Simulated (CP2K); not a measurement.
**PBE/TZV2P-MOLOPT-PBE-GTH (core potential) run of C2H7AlO (SMILES C[CH2][AlH][OH])**

What is the energy change on altering one bond length of C2H7AlO at PBE/TZV2P-MOLOPT-PBE-GTH (core potential)? 

The calculation is run with CP2K 2026.2.

**1. The molecule**

The species is C2H7AlO (11 atoms), meant as a singlet with charge 0. As SMILES, `C[CH2][AlH][OH]`. The shape is that of a PBE0-D4/def2-TZVP optimisation. This is one conformer, not always the lowest.

Bond lengths: C1–C2 1.529 Å, C2–Al3 1.957 Å, Al3–O4 1.701 Å, C1–H5 1.094 Å, C1–H6 1.094 Å, C1–H7 1.094 Å, C2–H8 1.098 Å, C2–H9 1.098 Å, Al3–H10 1.582 Å, O4–H11 0.956 Å. Some angles: C1–C2–Al3 116.3°, C2–Al3–O4 121.1°, C1–C2–H8 110.2°, C1–C2–H9 110.2°, Al3–C2–H8 107.6°, Al3–C2–H9 107.6°, C2–C1–H5 111.7°, C2–C1–H6 112.3°, C2–C1–H7 111.7°, C2–Al3–H10 123.9°.

**2. A single-point energy at PBE/TZV2P-MOLOPT-PBE-GTH (core potential)**

The input, gas.inp:

```
&FORCE_EVAL
 METHOD Quickstep
 &DFT
  BASIS_SET_FILE_NAME BASIS_MOLOPT_UZH
  POTENTIAL_FILE_NAME POTENTIAL_UZH
  # Quickstep
  &QS
   METHOD GPW
   EPS_DEFAULT 1.0E-10
  &END QS
  &MGRID
   CUTOFF 400
   REL_CUTOFF 50
   NGRIDS 4
  &END MGRID
  # cluster boundary conditions
  &POISSON
   PERIODIC NONE
   POISSON_SOLVER MULTIPOLE
  &END POISSON
  &SCF
   SCF_GUESS ATOMIC
   EPS_SCF 1.0E-06
   MAX_SCF 30
   &OT
    MINIMIZER DIIS
    PRECONDITIONER FULL_ALL
   &END OT
   &OUTER_SCF
    EPS_SCF 1.0E-06
    MAX_SCF 8
   &END OUTER_SCF
  &END SCF
  &XC
   &XC_FUNCTIONAL PBE
   &END XC_FUNCTIONAL
  &END XC
  # extra output
  &PRINT
   &MOMENTS
    PERIODIC F
    REFERENCE COM
    MAX_MOMENT 1
   &END MOMENTS
   &MO_CUBES
    NLUMO 3
    NHOMO -1
    WRITE_CUBE F
   &END MO_CUBES
   &HIRSHFELD OFF
   &END HIRSHFELD
  &END PRINT
 &END DFT
 &SUBSYS
  # vacuum box
  &CELL
   ABC 11.4 10.2 10.9
   PERIODIC NONE
  &END CELL
  &COORD
   C     -1.111600     0.829400     0.106400
   C      0.175900     0.388000     0.802000
   Al     1.254500    -0.947900    -0.137800
   O      0.762600    -1.576800    -1.639300
   H     -1.791000    -0.011900    -0.058700
   H     -1.662600     1.575000     0.687600
   H     -0.910600     1.273300    -0.872900
   H     -0.049300    -0.010000     1.800700
   H      0.818800     1.256800     0.997900
   H      2.622300    -1.522700     0.412400
   H     -0.043800    -1.310100    -2.077800
  &END COORD
  &TOPOLOGY
   &CENTER_COORDINATES
   &END CENTER_COORDINATES
  &END TOPOLOGY
  &KIND C
   BASIS_SET TZV2P-MOLOPT-PBE-GTH-q4
   POTENTIAL GTH-PBE-q4
  &END KIND
  &KIND Al
   BASIS_SET TZV2P-MOLOPT-PBE-GTH-q3
   POTENTIAL GTH-PBE-q3
  &END KIND
  &KIND O
   BASIS_SET TZV2P-MOLOPT-PBE-GTH-q6
   POTENTIAL GTH-PBE-q6
  &END KIND
  &KIND H
   BASIS_SET TZV2P-MOLOPT-PBE-GTH-q1
   POTENTIAL GTH-PBE-q1
  &END KIND
 &END SUBSYS
&END FORCE_EVAL

&GLOBAL
 PROJECT gas
 RUN_TYPE ENERGY
 PRINT_LEVEL MEDIUM
&END GLOBAL
```

Started as:

```bash
$ OMP_NUM_THREADS=1 cp2k.psmp -i gas.inp -o gas.out
```

The program printed:

```text
CP2K| version string:                                       CP2K version 2026.2
[...]
 GLOBAL| Method name                                                        CP2K
[...]
 GLOBAL| Run type                                                         ENERGY
[...]
 DFT| Spin restricted Kohn-Sham (RKS) calculation                            RKS
 DFT| Multiplicity                                                             1
[...]
 DFT| Charge                                                                   0
[...]
 FUNCTIONAL| PBE:
 QS| Method:                                                                 GPW
[...]
 QS| Density cutoff [a.u.]:                                                200.0
[...]
 QS| Relative density cutoff [a.u.]:                                        25.0
[...]
                             - Atoms:                                         11
[...]
                             - Spherical basis functions:                    214
[...]
 Number of electrons:                                                         24
[...]
     1 OT DIIS     0.15E+00    1.8     0.13579597       -31.3738662349 -3.14E+01
[...]
    28 OT DIIS     0.15E+00    2.0     0.00000073       -33.6487027304 -1.39E-10
  *** SCF run converged in    28 steps ***
[...]
  Overlap energy of the core charge distribution:               0.00000142825864
  Self energy of the core charge distribution:                -83.69099662163472
  Core Hamiltonian energy:                                     25.01222385578217
  Hartree energy:                                              35.35601691941122
  Exchange-correlation energy:                                -10.32594831224070
  Total energy:                                               -33.64870273042339
[...]
                     Mulliken Population Analysis
 #  Atom  Element  Kind  Atomic population                           Net charge
       1     C        1          3.847417                              0.152583
       2     C        1          3.903258                              0.096742
       3     Al       2          2.347103                              0.652897
       4     O        3          6.505601                             -0.505601
       5     H        4          1.077047                             -0.077047
       6     H        4          1.053054                             -0.053054
       7     H        4          1.075935                             -0.075935
       8     H        4          1.092721                             -0.092721
       9     H        4          1.092298                             -0.092298
      10     H        4          1.124791                             -0.124791
      11     H        4          0.880775                              0.119225
 # Total charge                             24.000000                 -0.000000
[...]
  Dipole moment [Debye]
    X= -0.1394366E+01 Y=  0.1238834E+01 Z=  0.4392967E+00  Total=      1.9162330
[...]
 WARNING : did not converge in ot_eigensolver
 number of iterations          299  exceeded maximum
 current gradient / target gradient   3.7758067178563117E-004  /    1.0000000000000001E-005
[...]
 HOMO - LUMO gap [eV] :    5.018099
 ENERGY| Total FORCE_EVAL ( QS ) energy [hartree]            -33.648702730423388
[...]
```

Run time: 59 s. Hardware: 1 thread of Arm Neoverse V1, shared host; peak memory 0.96 GiB.

**3. The distorted shape, same level**

The input, molecule.inp:

```
&GLOBAL
 PROJECT molecule
 RUN_TYPE ENERGY
 PRINT_LEVEL MEDIUM
&END GLOBAL

&FORCE_EVAL
 METHOD QUICKSTEP
 &DFT
  BASIS_SET_FILE_NAME BASIS_MOLOPT_UZH
  POTENTIAL_FILE_NAME POTENTIAL_UZH
  &QS
   METHOD GPW
   EPS_DEFAULT 1.0E-10
  &END QS
  &MGRID
   CUTOFF 400
   REL_CUTOFF 50
   NGRIDS 4
  &END MGRID
  &POISSON
   PERIODIC NONE
   POISSON_SOLVER MULTIPOLE
  &END POISSON
  &SCF
   SCF_GUESS ATOMIC
   EPS_SCF 1.0E-06
   MAX_SCF 100
   ADDED_MOS 5
   &DIAGONALIZATION
    ALGORITHM STANDARD
   &END DIAGONALIZATION
   &MIXING
    METHOD PULAY_MIXING
    ALPHA 0.4
    NBUFFER 8
   &END MIXING
  &END SCF
  &XC
   &XC_FUNCTIONAL PBE
   &END XC_FUNCTIONAL
  &END XC
  &PRINT
   &MOMENTS
    PERIODIC F
    REFERENCE COM
    MAX_MOMENT 1
   &END MOMENTS
   &MO ON
    ENERGIES T
    OCCUPATION_NUMBERS T
    NDIGITS 6
    &EACH
     QS_SCF 0
    &END EACH
    ADD_LAST NUMERIC
   &END MO
   &HIRSHFELD OFF
   &END HIRSHFELD
  &END PRINT
 &END DFT
 &SUBSYS
  &CELL
   ABC 11.8 10.3 10.9
   PERIODIC NONE
  &END CELL
  &COORD
   UNIT bohr
   C     -2.8305811     1.8175953    -0.1933114
   C      0.3324028     0.7332137     1.5155604
   Al     2.3706614    -1.7912714    -0.2604043
   O      1.4411051    -2.9797202    -3.0978280
   H     -4.1144610     0.2277687    -0.5053052
   H     -3.8718202     3.2265751     0.9049974
   H     -2.4507461     2.6564447    -2.0439202
   H     -0.0931635    -0.0188973     3.4028298
   H      1.5473078     2.3750078     1.8857577
   H      4.9554288    -2.8774860     0.7793231
   H     -0.0827700    -2.4757302    -3.9264729
  &END COORD
  &TOPOLOGY
   &CENTER_COORDINATES
   &END CENTER_COORDINATES
  &END TOPOLOGY
  &KIND C
   BASIS_SET TZV2P-MOLOPT-PBE-GTH-q4
   POTENTIAL GTH-PBE-q4
  &END KIND
  &KIND Al
   BASIS_SET TZV2P-MOLOPT-PBE-GTH-q3
   POTENTIAL GTH-PBE-q3
  &END KIND
  &KIND O
   BASIS_SET TZV2P-MOLOPT-PBE-GTH-q6
   POTENTIAL GTH-PBE-q6
  &END KIND
  &KIND H
   BASIS_SET TZV2P-MOLOPT-PBE-GTH-q1
   POTENTIAL GTH-PBE-q1
  &END KIND
 &END SUBSYS
&END FORCE_EVAL
```

Started as:

```bash
$ OMP_NUM_THREADS=1 cp2k.psmp -i molecule.inp -o molecule.out
```

The program printed, cut to the lines that bear on the results:

```text
CP2K| version string:                                       CP2K version 2026.2
[...]
 GLOBAL| Method name                                                        CP2K
[...]
 GLOBAL| Run type                                                         ENERGY
[...]
 DFT| Spin restricted Kohn-Sham (RKS) calculation                            RKS
 DFT| Multiplicity                                                             1
[...]
 DFT| Charge                                                                   0
[...]
 FUNCTIONAL| PBE:
 QS| Method:                                                                 GPW
[...]
 QS| Density cutoff [a.u.]:                                                200.0
[...]
 QS| Relative density cutoff [a.u.]:                                        25.0
[...]
                             - Atoms:                                         11
[...]
                             - Spherical basis functions:                    214
[...]
 Number of electrons:                                                         24
[...]
     1 NoMix/Diag. 0.40E+00    1.8     1.56685855       -32.8709160691 -3.29E+01
[...]
    21 Pulay/Diag. 0.40E+00    2.1     0.00000053       -33.6010789822 -2.45E-07
  *** SCF run converged in    21 steps ***
[...]
  Overlap energy of the core charge distribution:               0.00000141933657
  Self energy of the core charge distribution:                -83.69099662163472
  Core Hamiltonian energy:                                     24.64510659188929
  Hartree energy:                                              35.64280214467777
  Exchange-correlation energy:                                -10.19799251646695
  Total energy:                                               -33.60107898219805
[...]
                     Mulliken Population Analysis
 #  Atom  Element  Kind  Atomic population                           Net charge
       1     C        1          3.955261                              0.044739
       2     C        1          4.080195                             -0.080195
       3     Al       2          2.340627                              0.659373
       4     O        3          6.506252                             -0.506252
[...]
  Dipole moment [Debye]
    X= -0.1371709E+01 Y=  0.1215901E+01 Z=  0.4296330E+00  Total=      1.8827065
 ENERGY| Total FORCE_EVAL ( QS ) energy [hartree]            -33.601078982198047
[...]
```

Run time: 46 s. Hardware: 1 thread of Arm Neoverse V1, shared host; peak memory 1.6 GiB.

**4. Results**

At PBE/TZV2P-MOLOPT-PBE-GTH (core potential):

| quantity | value |
| --- | --- |
| first shape: total energy | -33.64870 Eh |
| first shape: dipole moment | 1.92 D |
| first shape: HOMO energy | -6.22 eV |
| first shape: LUMO energy | -1.20 eV |
| first shape: HOMO–LUMO gap | 5.02 eV |
| distorted shape: total energy | -33.60108 Eh |
| distorted shape: dipole moment | 1.88 D |
| distorted shape: HOMO energy | -6.46 eV |
| distorted shape: LUMO energy | -1.18 eV |
| distorted shape: HOMO–LUMO gap | 5.28 eV |
| energy change with the C1–C2 bond stretched from 1.529 to 1.987 Å | 1.296 eV |

What this shows: With the C1–C2 bond stretched from 1.529 to 1.987 Å the energy rises by 1.30 eV (125 kJ/mol). The first shape isn't relaxed at this level, so the change isn't measured from a minimum.
